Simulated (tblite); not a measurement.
**C2H4AlF (SMILES F/C=[CH]/[AlH2]): GFN2-xTB**

Aim: the electronic atomisation energy of C2H4AlF at GFN2-xTB, from 5 runs. 

Program for the calculation: tblite 0.8.0.

19 further runs of the same task are left out: 19 set aside as unsound or not needed.

## Step 1: The structure to begin with

C2H4AlF: 8 atoms, total charge 0, spin state singlet. As SMILES, `F/C=[CH]/[AlH2]`. The shape was relaxed beforehand at GFN2-xTB.

Bond lengths: F1–C2 1.347 Å, C2–C3 1.330 Å, C3–Al4 1.977 Å, C2–H5 1.086 Å, C3–H6 1.089 Å, Al4–H7 1.549 Å, Al4–H8 1.545 Å. Angles: F1–C2–C3 123.9°, C2–C3–Al4 112.6°, F1–C2–H5 110.8°, C3–C2–H5 125.3°, C2–C3–H6 116.5°, Al4–C3–H6 130.9°, C3–Al4–H7 117.2°, C3–Al4–H8 125.9°, H7–Al4–H8 116.9°.

## Step 2: Vibrational wavenumbers at GFN2-xTB

The input, geom.xyz:

```xyz
8

F      1.156627     2.306568    -0.216349
C      0.482680     1.147508    -0.341155
C      0.380837     0.241321     0.626975
Al    -0.685149    -1.332620     0.083880
H      0.042009     1.061719    -1.330409
H      0.881472     0.475127     1.565959
H     -1.261902    -1.336636    -1.353817
H     -0.996584    -2.562976     0.964905
```

The input, script.py:

```python
import json
import numpy as np
from tblite.interface import Calculator
from tblite.interface import symbols_to_numbers
from ase.data import atomic_masses

symbols = list(map(str, np.loadtxt("geom.xyz", skiprows=2, usecols=0, dtype=str, ndmin=1)))
numbers = np.array(symbols_to_numbers(symbols))
positions = np.loadtxt("geom.xyz", skiprows=2, usecols=(1, 2, 3), ndmin=2) / 0.529177210903

tb = Calculator("GFN2-xTB", numbers, positions, charge=0, uhf=0)
tb.set("verbosity", 0)
tb.set("accuracy", 0.01)
res = tb.singlepoint()
h = 0.005  # bohr
n = positions.size
H, D = np.zeros((n, n)), np.zeros((n, 3))
for a in range(n):
    g, d = [], []
    for sign in (1, -1):
        x = positions.ravel().copy()
        x[a] += sign * h
        tb.update(x.reshape(-1, 3))
        y = tb.singlepoint()
        g.append(y.get('gradient').ravel())
        d.append(y.get('dipole'))
    H[a], D[a] = (g[0] - g[1]) / (2 * h), (d[0] - d[1]) / (2 * h)
mass = np.repeat(atomic_masses[numbers], 3)
H = (H + H.T) / 2 / np.sqrt(np.outer(mass, mass))
# project out translations and rotations
com = positions - atomic_masses[numbers] @ positions / atomic_masses[numbers].sum()
T = [np.tile(v, len(numbers)) for v in np.eye(3)] + [np.cross(com, v).ravel() for v in np.eye(3)]
U, sv, _ = np.linalg.svd((np.array(T) * np.sqrt(mass)).T)
Q = U[:, (sv > 1e-3 * sv.max()).sum():]
w, V = np.linalg.eigh(Q.T @ H @ Q)
freq = np.sign(w) * np.sqrt(np.abs(w)) * 5140.487
inten = (((Q @ V).T / np.sqrt(mass)) @ D) ** 2
inten = inten.sum(axis=1) * 974.88
print(f"E = {res.get('energy'):.8f} Eh, max gradient {np.abs(res.get('gradient')).max():.2e} Eh/bohr")
print("mode   frequency/cm^-1   IR/(km/mol)")
for i, (v, s) in enumerate(zip(freq, inten), 1):
    print(f"{i:4d} {v:14.2f} {s:14.3f}")
zpe = freq[freq > 0].sum() / 2 / 219474.63
print(f"imaginary modes: {(freq < -10).sum()}, zero-point energy {zpe:.6f} Eh = {zpe * 27.211386:.4f} eV")
out = {k: np.asarray(res.get(k)).tolist() for k in ("energy", "gradient", "charges", "dipole", "orbital-energies", "orbital-occupations")}
out.update(symbols=symbols, positions=(positions * 0.529177210903).tolist(), frequencies=freq.tolist(), intensities=inten.tolist(), zpe=zpe)
json.dump(out, open("results.json", "w"))
```

Run with:

```
$ python script.py
```

Log:

```text
E = -12.07105425 Eh, max gradient 2.40e-05 Eh/bohr
mode   frequency/cm^-1   IR/(km/mol)
   1          93.74          1.685
   2         107.80          0.018
   3         163.47          4.779
   4         390.10         20.227
   5         442.69         74.271
   6         636.05        116.219
   7         676.85         22.620
   8         707.63         43.407
   9         790.70        488.220
  10         997.13         30.542
  11        1028.88        110.242
  12        1138.16         41.524
  13        1253.24          3.054
  14        1604.64        232.178
  15        1765.86        242.247
  16        1801.33        348.563
  17        2974.19         14.366
  18        2991.75         16.597
imaginary modes: 0, zero-point energy 0.044571 Eh = 1.2128 eV
```

Wall time 0.63 s (1 thread of Intel Xeon at 2.70GHz, shared host).

## Step 3: The Al atom: a single-point energy at GFN2-xTB

The input, geom.xyz:

```xyz
1

Al     0.000000     0.000000     0.000000
```

The input, calc.py:

```python
"""GFN2-xTB single point"""
import json
import numpy as np
from tblite.interface import Calculator
from tblite.interface import symbols_to_numbers

symbols = list(map(str, np.loadtxt("geom.xyz", skiprows=2, usecols=0, dtype=str, ndmin=1)))
numbers = np.array(symbols_to_numbers(symbols))
positions = np.loadtxt("geom.xyz", skiprows=2, usecols=(1, 2, 3), ndmin=2) / 0.52917721

calculator = Calculator("GFN2-xTB", numbers, positions, charge=0, uhf=1)
calculator.set("verbosity", 0)
calculator.set("accuracy", 0.1)
calculator.add("spin-polarization", 1.0)
result = calculator.singlepoint()

print(f"Energy: {result.get('energy') * 2625.4996:.8f} kJ/mol")
eps = np.atleast_2d(result.get("orbital-energies")) * 27.211386
occ = np.atleast_2d(result.get("orbital-occupations"))
filled = occ.sum(axis=0) if eps.shape[0] == 1 else occ[0]
homo = np.nonzero(filled > 0.5)[0].max()
print(f"HOMO {eps[0, homo]:.4f} eV")
if homo + 1 < eps.shape[1]:
    print(f"LUMO {eps[0, homo + 1]:.4f} eV, gap {eps[0, homo + 1] - eps[0, homo]:.4f} eV")
mu = result.get("dipole") * 2.541746
print(f"|mu|: {np.linalg.norm(mu):.4f} D, components " + " ".join(f"{c:.4f}" for c in mu))
q = result.get("charges")
print("Charges:", " ".join(f"{s}{i + 1}={c:+.4f}" for i, (s, c) in enumerate(zip(symbols, q))))
out = {k: np.asarray(result.get(k)).tolist() for k in ("energy", "gradient", "charges", "dipole", "orbital-energies", "orbital-occupations")}
out.update(symbols=symbols, positions=(positions * 0.529177210903).tolist())
json.dump(out, open("results.json", "w"))
```

Run the same way, it converges to -0.91232 Eh (log not shown).

## Step 4: The C atom: a single-point energy at GFN2-xTB

The input, geom.xyz:

```xyz
1

C      0.000000     0.000000     0.000000
```

The input, script.py:

```python
"""GFN2-xTB single point"""
import json
import numpy as np
from tblite.interface import Calculator
from tblite.interface import symbols_to_numbers

symbols = list(map(str, np.loadtxt("geom.xyz", skiprows=2, usecols=0, dtype=str, ndmin=1)))
numbers = np.array(symbols_to_numbers(symbols))
positions = np.loadtxt("geom.xyz", skiprows=2, usecols=(1, 2, 3), ndmin=2) / 0.5291772

calc = Calculator("GFN2-xTB", numbers, positions, charge=0, uhf=2)
calc.set("verbosity", 0)
calc.set("accuracy", 0.1)
calc.add("spin-polarization", 1.0)
res = calc.singlepoint()

print(f"total energy: {res.get('energy') * 2625.4996:.8f} kJ/mol")
eps = np.atleast_2d(res.get("orbital-energies")) * 27.211386
occ = np.atleast_2d(res.get("orbital-occupations"))
filled = occ.sum(axis=0) if eps.shape[0] == 1 else occ[0]
homo = np.nonzero(filled > 0.5)[0].max()
print("  MO   occupation   energy/eV")
for i in range(max(0, homo - 4), min(eps.shape[1], homo + 5)):
    print(f"{i + 1:4d} {filled[i]:10.4f} {eps[0, i]:12.4f}")
mu = res.get("dipole") * 2.541746
print(f"Dipole moment: {np.linalg.norm(mu):.4f} D, components " + " ".join(f"{c:.4f}" for c in mu))
q = res.get("charges")
print("Charges:", " ".join(f"{s}{i + 1}={c:+.4f}" for i, (s, c) in enumerate(zip(symbols, q))))
out = {k: np.asarray(res.get(k)).tolist() for k in ("energy", "gradient", "charges", "dipole", "orbital-energies", "orbital-occupations")}
out.update(symbols=symbols, positions=(positions * 0.529177210903).tolist())
json.dump(out, open("results.json", "w"))
```

Run the same way, it converges to -1.83865 Eh (log not shown).

## Step 5: The F atom: the energy at GFN2-xTB

The input, run.py:

```python
import json
import numpy as np
from ase import Atoms
from tblite.ase import TBLite
from ase.units import Debye

mol = Atoms(
    symbols=["F"],
    positions=[
        [0.000000, 0.000000, 0.000000],
    ],
)
start = mol.get_positions()

mol.calc = TBLite(
    method="GFN2-xTB",
    multiplicity=2,
    accuracy=0.1,
    spin_polarization=1.0,
    verbosity=0,
)
print(f"Energy: {mol.get_potential_energy():.6f} eV")
print(f"Dipole: {np.linalg.norm(mol.get_dipole_moment()) / Debye:.4f} D")
for a, q in zip(mol, mol.get_charges()):
    print(f"{a.symbol}{a.index + 1} {q:+.4f}")
json.dump(dict(energy=mol.get_potential_energy(), forces=mol.get_forces().tolist(), dipole=mol.get_dipole_moment().tolist(), charges=mol.get_charges().tolist(),
               symbols=mol.get_chemical_symbols(), start=start.tolist(), final=mol.positions.tolist()), open("results.json", "w"))
```

Run the same way, it converges to -4.63430 Eh (log not shown).

## Step 6: The H atom: the energy at GFN2-xTB

The input, job.py:

```python
import json
import numpy as np
from tblite.interface import Calculator
from tblite.interface import symbols_to_numbers

geometry = """
H      0.000000     0.000000     0.000000
"""
lines = [l.split() for l in geometry.strip().splitlines()]
symbols = [l[0] for l in lines]
numbers = np.array(symbols_to_numbers(symbols))
positions = np.array([l[1:4] for l in lines], float) / 0.529177210903

calc = Calculator("GFN2-xTB", numbers, positions, charge=0, uhf=1)
calc.set("verbosity", 0)
calc.set("accuracy", 0.1)
calc.add("spin-polarization", 1.0)
sp = calc.singlepoint()

print(f"Energy: {sp.get('energy') * 2625.4996:.8f} kJ/mol")
eps = np.atleast_2d(sp.get("orbital-energies")) * 27.211386
occ = np.atleast_2d(sp.get("orbital-occupations"))
filled = occ.sum(axis=0) if eps.shape[0] == 1 else occ[0]
homo = np.nonzero(filled > 0.5)[0].max()
print(f"HOMO {eps[0, homo]:.4f} eV")
if homo + 1 < eps.shape[1]:
    print(f"LUMO {eps[0, homo + 1]:.4f} eV, gap {eps[0, homo + 1] - eps[0, homo]:.4f} eV")
mu = sp.get("dipole") * 2.541746
print(f"|mu|: {np.linalg.norm(mu):.4f} D, components " + " ".join(f"{c:.4f}" for c in mu))
q = sp.get("charges")
print("Charges:", " ".join(f"{s}{i + 1}={c:+.4f}" for i, (s, c) in enumerate(zip(symbols, q))))
out = {k: np.asarray(sp.get(k)).tolist() for k in ("energy", "gradient", "charges", "dipole", "orbital-energies", "orbital-occupations")}
out.update(symbols=symbols, positions=(positions * 0.529177210903).tolist())
json.dump(out, open("results.json", "w"))
```

Run the same way, it converges to -0.42930 Eh (log not shown).

## Step 7: Outcome

Level: GFN2-xTB.

| quantity | value |
| --- | --- |
| molecule: total energy | -12.07105 Eh |
| molecule: dipole moment | 0.79 D |
| molecule: HOMO energy | -11.26 eV |
| molecule: LUMO energy | -6.96 eV |
| molecule: HOMO–LUMO gap | 4.30 eV |
| molecule: largest force on an atom | 0.002 eV/Å |
| molecule: lowest harmonic wavenumber | 94 cm⁻¹ |
| molecule: highest harmonic wavenumber | 2992 cm⁻¹ |
| molecule: zero-point energy | 117.0 kJ/mol |
| Al atom: total energy | -0.91232 Eh |
| Al atom: dipole moment | 0.00 D |
| Al atom: HOMO energy (as the program lists it) | -9.71 eV |
| Al atom: LUMO energy (as the program lists it) | -6.31 eV |
| Al atom: largest force on an atom | 0.000 eV/Å |
| C atom: total energy | -1.83865 Eh |
| C atom: dipole moment | 0.00 D |
| C atom: HOMO energy (as the program lists it) | -14.11 eV |
| C atom: largest force on an atom | 0.000 eV/Å |
| F atom: total energy | -4.63430 Eh |
| F atom: dipole moment | 0.00 D |
| F atom: largest force on an atom | 0.000 eV/Å |
| H atom: total energy | -0.42930 Eh |
| H atom: dipole moment | 0.00 D |
| H atom: HOMO energy (as the program lists it) | -12.66 eV |
| H atom: largest force on an atom | 0.000 eV/Å |
| electronic atomisation energy | 30.748 eV |

In words: Taking the molecule apart into free atoms costs 30.75 eV (2967 kJ/mol), before zero-point energy and without spin-orbit coupling. Tight-binding and semi-empirical models aren't fitted to free atoms, so this value can be far from the true one. All 18 modes (molecule) are real, so the shape is a minimum at this level. Mulliken charges (molecule) run from -0.21 on F1 to +0.37 on Al4.
